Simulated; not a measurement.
# ZrV2: one candidate structure, part 3 of 3

Aim: relax ZrV2 from this start, fluorite type (Fm-3m, No. 225), and see where it ends.

DFT PBE, scalar-relativistic, plane waves, PAW. Earlier steps stand in the parts before.

## 4. Relaxing cell and atoms

File input.yaml:

```yaml
crystal:
  lattice:
    - [0.0, 3.0687114845, 3.0687114845]
    - [3.0687114845, 0.0, 3.0687114845]
    - [3.0687114845, 3.0687114845, 0.0]
  atoms:
    - { symbol: Zr, position: [0.0, 0.0, 0.0] }
    - { symbol: V, position: [0.25, 0.25, 0.25] }
    - { symbol: V, position: [0.75, 0.75, 0.75] }
basis:
  ecutwfc: 420
kpoints:
  mp_grid: { grid: [14, 14, 14] }
hamiltonian:
  xc: pbe
scf:
  occupations: { method: gaussian, width: 0.1 }
output:
  forces: true
  stress: true
  eigenvalues: true
relax:
  adjacent_minimum: "off"
  f_tol: 0.01
  max_steps: 80
  cell: { stress_tol: 0.05 }
```

Run with:

```sh
dft run input.yaml --threads 1 --pin off --max-ram 2560MiB --backend cpu --events-out ev --progress --plain --runs-dir out
```

Output (excerpt; [...] marks lines left out):

```text
Warning: RAYON_NUM_THREADS=1 ignored (pool sized by the plan → 1); use --threads N
[...]
Pseudopotentials: kind: paw
Pseudopotential: Zr, paw, valence charge 12, recommended cutoff 420 eV (normal), Zr.paw
Pseudopotential: V, paw, valence charge 13, recommended cutoff 420 eV (normal), V.paw
Functional definition: PBE
[...]
Crystal: 3 atoms, lattice volume = 57.796 Å³
[...]
  cell:  # Å, volume = 57.8806 Å³
    - [2.547686016447795e-35, 3.0702066547393447, 3.0702066547393447]
    - [3.0702066547393447, 7.643058049343385e-35, 3.0702066547393447]
    - [3.0702066547393447, 3.0702066547393447, -5.095372032895589e-35]
  atoms:
    - { symbol: Zr, position: [8.324445266088114e-35, -9.806283690417935e-35, -4.663432688332085e-35] }
    - { symbol: V, position: [0.25, 0.25, 0.25] }
    - { symbol: V, position: [0.75, 0.75, 0.75] }
```

It took 24 s on 1 thread of Arm Neoverse V1, shared host; peak memory 0.43 GiB.

Step by step:

```csv
step,E - E(step 1) (eV/cell),largest force component (eV/Å),pressure (GPa),volume (Å³)
1,0.0000,0.0000,0.10,57.80
2,0.0000,0.0000,-0.04,57.88
3,0.0000,0.0000,-0.04,57.88
```

Step 1 is the start. Step 3 repeats the geometry before it on a plane-wave basis chosen anew for that cell, so its energy need not be comparable with the rows above.

Lengths and angles in the start's conventional setting:

|  | before | after | change |
| --- | --- | --- | --- |
| a (Å) | 6.137 | 6.140 | 0.0 % |
| b (Å) | 6.137 | 6.140 | 0.0 % |
| c (Å) | 6.137 | 6.140 | 0.0 % |
| volume (Å³/atom) | 19.27 | 19.29 | +0.1 % |
| shortest distance (Å) | 2.658 | 2.659 | 0.0 % |
| space group (0.01 Å) | Fm-3m | Fm-3m | same |

The run keeps the 48 symmetry operations of the start, so it could not have lowered the symmetry.

## 5. Changing settings: xc r2scan, hubbard.sites [{species: Zr, l: d, u_eff: 2.0}], hubbard.double_counting fll

File input.yaml:

```yaml
crystal:
  lattice:
    - [0.0, 3.0702066547, 3.0702066547]
    - [3.0702066547, 0.0, 3.0702066547]
    - [3.0702066547, 3.0702066547, 0.0]
  atoms:
    - { symbol: Zr, position: [0.0, 0.0, 0.0] }
    - { symbol: V, position: [0.25, 0.25, 0.25] }
    - { symbol: V, position: [0.75, 0.75, 0.75] }
basis:
  ecutwfc: 420
kpoints:
  mp_grid: { grid: [14, 14, 14] }
hamiltonian:
  xc: r2scan
  hubbard: { sites: [{ species: Zr, l: d, u_eff: 2.0 }], double_counting: fll }
scf:
  occupations: { method: gaussian, width: 0.1 }
output:
  forces: true
  eigenvalues: true
  stress: true
```

Run with:

```sh
dft run input.yaml --threads 1 --pin off --max-ram 2560MiB --backend cpu --events-out ev --progress --plain --runs-dir out
```

Output (excerpt; [...] marks lines left out):

```text
Warning: basis.ecutwfc = 420 eV is below the records' recommended 500 eV, and the density's cutoff is lower with it unless basis.ecutrho_ratio is high enough to keep the records' density cutoff: compare with a run at a higher cutoff
Warning: RAYON_NUM_THREADS=1 ignored (pool sized by the plan → 1); use --threads N
Zr: projections on atomic orbitals take those of the free atom [Ar 3d10] 4s2 4p6 4d2 5s2, of charge +0.00 (hamiltonian.pseudopotentials.projection_atoms); the dataset's partial waves leave at most 4.4e-6 of an orbital's norm unspanned inside its sphere
[...]
E sigma→0 (E₀):  -10022.581369 eV
Entropy (-TS):   -0.024996 eV (-8.332 meV/atom)
Fermi energy:    12.778522 eV
[...]
--- Forces (eV/Å), atoms counted from 1 ---
  atom   1  Zr    -0.00000000     0.00000000     0.00000000
  atom   2  V      0.00000000     0.00000000    -0.00000000
  atom   3  V      0.00000000    -0.00000000     0.00000000
[...]
--- Stress (GPa, compression-positive) ---
       -0.649668      -0.000000      -0.000000
        0.000000      -0.649668      -0.000000
       -0.000000       0.000000      -0.649668
  P = ⅓ Tr σ = -0.6497 GPa (-6.497 kbar)
--- Band table (eV; the first three rows and the last of 104) ---
[... band rows left out ...]
[...]
Occupation matrices written to <dir>
```

Run time: 19 s. Hardware: 1 thread of Arm Neoverse V1, shared host; peak memory 0.64 GiB.

```tsv
run	ending	energy change	pressure (GPa)	gap (eV)	force (eV/Å)	cycles	time
step 4	converged	-	0.0	0.00	0.00	-	24 s
variant	converged	not comparable	-0.6	0.00	0.00	10	19 s
```

Total energies don't compare across a change of functional; the pressure goes from 0.0 to -0.6 GPa. The Hubbard U changed too. The cutoff is under what these potentials recommend, as the log warns, so basis error is mixed in.

## 6. Results

The summary covers parts 1 to 3. Changes of volume or cell count from the first structure of part 1.

Formation energies count from the elements, computed with the same settings in runs not shown here.

```
                          quantity                                                                      value
               cell (conventional)  a = 6.140 Å, b = 6.140 Å, c = 6.140 Å, α = 90.00°, β = 90.00°, γ = 90.00°
                       space group                                                            Fm-3m (No. 225)
                            volume                                                              19.29 Å³/atom
                   gap on the mesh                                                               none (metal)
formation energy from the elements                                                             +1.272 eV/atom
```

What this shows: The space group stayed Fm-3m, and from the first guess the volume went from 16.40 to 19.29 Å³/atom. The formation energy of +1.27 eV/atom is positive, so the elements lie lower than this structure; another structure of the compound can lie lower.
